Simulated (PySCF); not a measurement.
# CH8OP2Si: a tour of settings, part 2 of 2

PySCF 2.14.0. Atoms count from 0.

### Step 6. Indirect couplings: X3LYP/aug-pcSseg-1 in tetrahydrofuran

What the job is given:

```
{"job": {"kind": "j", "xc": "X3LYP", "basis": "aug-pcSseg-1", "solvent": "tetrahydrofuran"}, "charge": 0, "multiplicity": 1}
C      0.188446     2.105915    -0.088418
O      0.653220     0.811791    -0.354712
Si    -0.242156    -0.535794    -0.513948
P     -1.762548    -0.571750     1.157628
P      1.242281    -2.224484    -0.605170
H     -0.084031     2.602545    -1.021662
H     -0.685131     2.078820     0.568155
H      0.991725     2.659899     0.397709
H     -1.004850    -0.513902    -1.772465
H     -2.352451    -1.753203     0.757255
H     -0.953440    -1.219452     2.076250
H      2.204319    -1.474661    -1.253278
H      1.800225    -1.965237     0.634928
```

Level: X3LYP/aug-pcSseg-1 indirect spin-spin coupling, non-relativistic, IEF-PCM tetrahydrofuran.

Output:

```text
coarse grid: 12008 points
cycle   1  E = -1090.0909510035  dE =  3.466e-01  |g| = 6.952e-01  |ddm| = 4.483e+00
cycle   2  E = -1089.8953031674  dE =  1.956e-01  |g| = 1.232e+00  |ddm| = 2.255e+00
cycle   3  E = -1090.1765927956  dE = -2.813e-01  |g| = 8.475e-02  |ddm| = 1.621e+00
cycle   4  E = -1090.1779901562  dE = -1.397e-03  |g| = 3.302e-02  |ddm| = 2.220e-01
cycle   5  E = -1090.1782468796  dE = -2.567e-04  |g| = 5.865e-03  |ddm| = 8.916e-02
cycle   6  E = -1090.1782544524  dE = -7.573e-06  |g| = 1.875e-03  |ddm| = 1.809e-02
final grid: 101176 points
cycle   7  E = -1090.2150802912  dE = -1.531e-05  |g| = 5.534e-03  |ddm| = 6.963e-02
cycle   8  E = -1090.2150760918  dE =  4.199e-06  |g| = 7.299e-03  |ddm| = 1.285e-02
cycle   9  E = -1090.2150864521  dE = -1.036e-05  |g| = 9.700e-04  |ddm| = 7.906e-03
cycle  10  E = -1090.2150866274  dE = -1.752e-07  |g| = 1.129e-04  |ddm| = 1.127e-03
cycle  11  E = -1090.2150866299  dE = -2.545e-09  |g| = 2.740e-05  |ddm| = 2.213e-04
cycle  12  E = -1090.2150866300  dE = -1.373e-10  |g| = 6.131e-06  |ddm| = 6.678e-05
converged SCF energy = -1090.2150866300

Indirect spin-spin couplings (Hz)
  i      j    bonds     total        FC       PSO       DSO        SD
  0 C    1 O    1      5.916     7.508    -1.458    -0.134         -
  0 C    2 Si   2      3.067     2.641     0.411     0.044    -0.028
  0 C    3 P    3     14.043    14.025    -0.009     0.006     0.021
  0 C    4 P    3     -1.565    -1.661    -0.121    -0.119     0.336
  0 C    5 H    1    152.473   151.310     0.386     0.777         -
  0 C    6 H    1    148.239   147.031     0.366     0.842         -
  0 C    7 H    1    157.412   156.310     0.345     0.757         -
  0 C    8 H    3     -0.189    -0.148     0.117    -0.158         -
  0 C    9 H    4      1.350     1.522     0.171    -0.344         -
  0 C   11 H    4      0.200     0.214     0.154    -0.167         -
  0 C   12 H    4     -0.153    -0.123     0.132    -0.162         -
  1 O    2 Si   1    -25.548   -18.391    -7.422     0.071     0.194
  1 O    3 P    2     -5.078    -3.982     0.100     0.016    -1.212
  1 O    4 P    2      7.763     6.203     1.652     0.002    -0.094
  1 O    5 H    2     -3.762    -3.022    -0.814     0.074         -
  1 O    6 H    2     -1.969    -1.154    -0.885     0.070         -
  1 O    7 H    2     -8.614    -7.875    -0.787     0.049         -
  1 O    8 H    2     -4.635    -4.798     0.022     0.141         -
  1 O    9 H    3     -1.924    -2.178     0.015     0.239         -
  1 O   10 H    3      0.389     0.378    -0.033     0.043         -
  1 O   11 H    3     -3.438    -3.295     0.039    -0.183         -
  1 O   12 H    3     -0.801    -0.757     0.048    -0.092         -
  2 Si   3 P    1     18.255    16.213    10.090    -0.105    -7.943
  2 Si   4 P    1     44.469    40.761    11.754    -0.103    -7.944
  2 Si   5 H    3      0.093     0.004    -0.022     0.146    -0.034
  2 Si   6 H    3     -4.387    -4.493     0.120    -0.040     0.026
  2 Si   7 H    3    -10.949   -10.833    -0.352     0.351    -0.115
  2 Si   8 H    1   -203.789  -204.160     1.162    -0.459    -0.333
  2 Si   9 H    2      3.717     3.609     0.263    -0.060    -0.094
  2 Si  10 H    2      7.437     7.223     0.341    -0.049    -0.078
  2 Si  11 H    2      6.636     6.539     0.256    -0.045    -0.114
  2 Si  12 H    2      7.223     7.048     0.321    -0.049    -0.097
  3 P    4 P    2    -18.855   -13.861    -5.098    -0.070     0.174
  3 P    5 H    4     -0.759    -0.692     0.206    -0.254    -0.019
  3 P    6 H    4     -2.462    -2.575    -0.312     0.529    -0.104
  3 P    7 H    4      0.160     0.236     0.302    -0.279    -0.099
  3 P    8 H    2     33.033    33.625    -0.374    -0.195    -0.024
  3 P    9 H    1    197.893   189.710     7.586     0.433     0.164
  3 P   10 H    1    192.115   184.173     7.426     0.457     0.059
  3 P   11 H    3     -3.259    -2.669    -0.066    -0.509    -0.015
  3 P   12 H    3      0.223     0.561    -0.101     0.006    -0.243
  4 P    7 H    4     -0.336    -0.133     0.202    -0.330    -0.075
  4 P    8 H    2     36.404    37.151    -0.576    -0.231     0.060
  4 P    9 H    3      2.001     2.143    -0.107     0.025    -0.060
  4 P   10 H    3      5.290     5.302    -0.027     0.167    -0.151
  4 P   11 H    1    188.197   180.747     6.982     0.449     0.020
  4 P   12 H    1    191.902   184.216     7.207     0.454     0.026
  5 H    6 H    2    -10.289   -10.292     2.307    -2.304         -
  5 H    7 H    2    -10.566   -10.432     2.461    -2.596         -
  5 H    8 H    4      0.312     0.149    -0.179     0.342         -
  5 H    9 H    5     -0.622    -0.143     0.682    -1.161         -
  5 H   10 H    5     -0.411    -0.025     0.884    -1.270         -
  6 H    7 H    2    -11.143   -11.098     2.361    -2.406         -
  6 H    9 H    5     -1.056    -0.250     0.459    -1.265         -
  6 H   10 H    5     -0.186     0.059    -0.100    -0.145         -
  6 H   11 H    5     -0.170     0.023     0.795    -0.989         -
  7 H    8 H    4     -0.286     0.035     1.313    -1.635         -
  7 H    9 H    5     -0.650    -0.110     0.909    -1.450         -
  8 H    9 H    3      0.104    -0.054    -0.132     0.290         -
  8 H   10 H    3      6.120     7.224     0.872    -1.975         -
  8 H   11 H    3     -0.917    -0.634     0.220    -0.503         -
  8 H   12 H    3      5.739     6.948     0.958    -2.167         -
  9 H   10 H    2    -12.756   -12.829     0.830    -0.757         -
  9 H   12 H    4     -0.249    -0.107     0.154    -0.296         -
 10 H   12 H    4      0.691    -0.073    -0.814     1.578         -
 11 H   12 H    2    -12.893   -12.956     0.743    -0.680         -
```

Wall time 48 s (1 thread of Arm Neoverse V1, shared host); peak memory 0.94 GiB.

This basis has no tight s functions, so the Fermi-contact terms are rough.

This run: J(Si2,H8) -203.8 Hz, J(P3,H9) 192.5 Hz, J(C0,H5) 152.7 Hz (means over like pairs).

### Step 7. Run by run: spin-spin couplings

Couplings (Hz), each a mean over the pairs like the one named, with basis size and wall time:

```tsv
run	Si2–H8	P3–H9	C0–H5	Si2–P3	P3–H8	O1–Si2	P3–P4	functions	time
wB97X-D/6-311G**	-177.4	177.5	122.2	41.4	36.4	-32.4	-21.4	162	47 s
X3LYP/aug-pcSseg-1 in tetrahydrofuran	-203.8	192.5	152.7	31.4	34.7	-25.5	-18.9	223	48 s
```

### Step 8. What came out

This closing draws on all 2 parts.

| quantity | value |
| --- | --- |
| largest coupling of the table (wB97X-D/6-311G**) | 1J(P,H) P3–H9, 177.5 Hz (mean over like pairs) |
| 13C shifts against TMS (BP86/pcSseg-1) | 56.5 ppm |
| 1H shifts against TMS (BP86/pcSseg-1, means over atoms taken as alike) | 5.99, 3.96, 1.27 ppm |
| 17O shifts against H2O (BP86/pcSseg-1) | 30.2 ppm |
| 29Si shifts against TMS (BP86/pcSseg-1) | 11.1 ppm |
| 31P shifts against PH3 (BP86/pcSseg-1, means over atoms taken as alike) | 27.1 ppm |
| range of J(Si2,H8), mean over like pairs | -203.8 to -177.4 Hz |
| property runs in this session | 5, of which 1 failed and 1 gave unsound results |

In words: Single values in the summary come from the first sound run of each kind (wB97X-D/6-311G**; BP86/pcSseg-1), which need not be the best level. In the run at wB97X-D/6-311G**, the largest coupling of the table is P3–H9 (mean over like pairs), 177.5 Hz, of which the Fermi-contact term gives 170.2 Hz. Couplings across rotatable bonds belong to this one conformer; where others are populated, the observed values are averages. At BP86/pcSseg-1: The largest span, 182 ppm, is at Si2, where the paramagnetic term is -564 ppm. The coupling Si2–H8, as a mean over pairs of its kind, runs from -203.8 Hz (X3LYP/aug-pcSseg-1 in tetrahydrofuran) to -177.4 Hz (wB97X-D/6-311G**). Couplings from bases without tight functions are rough.
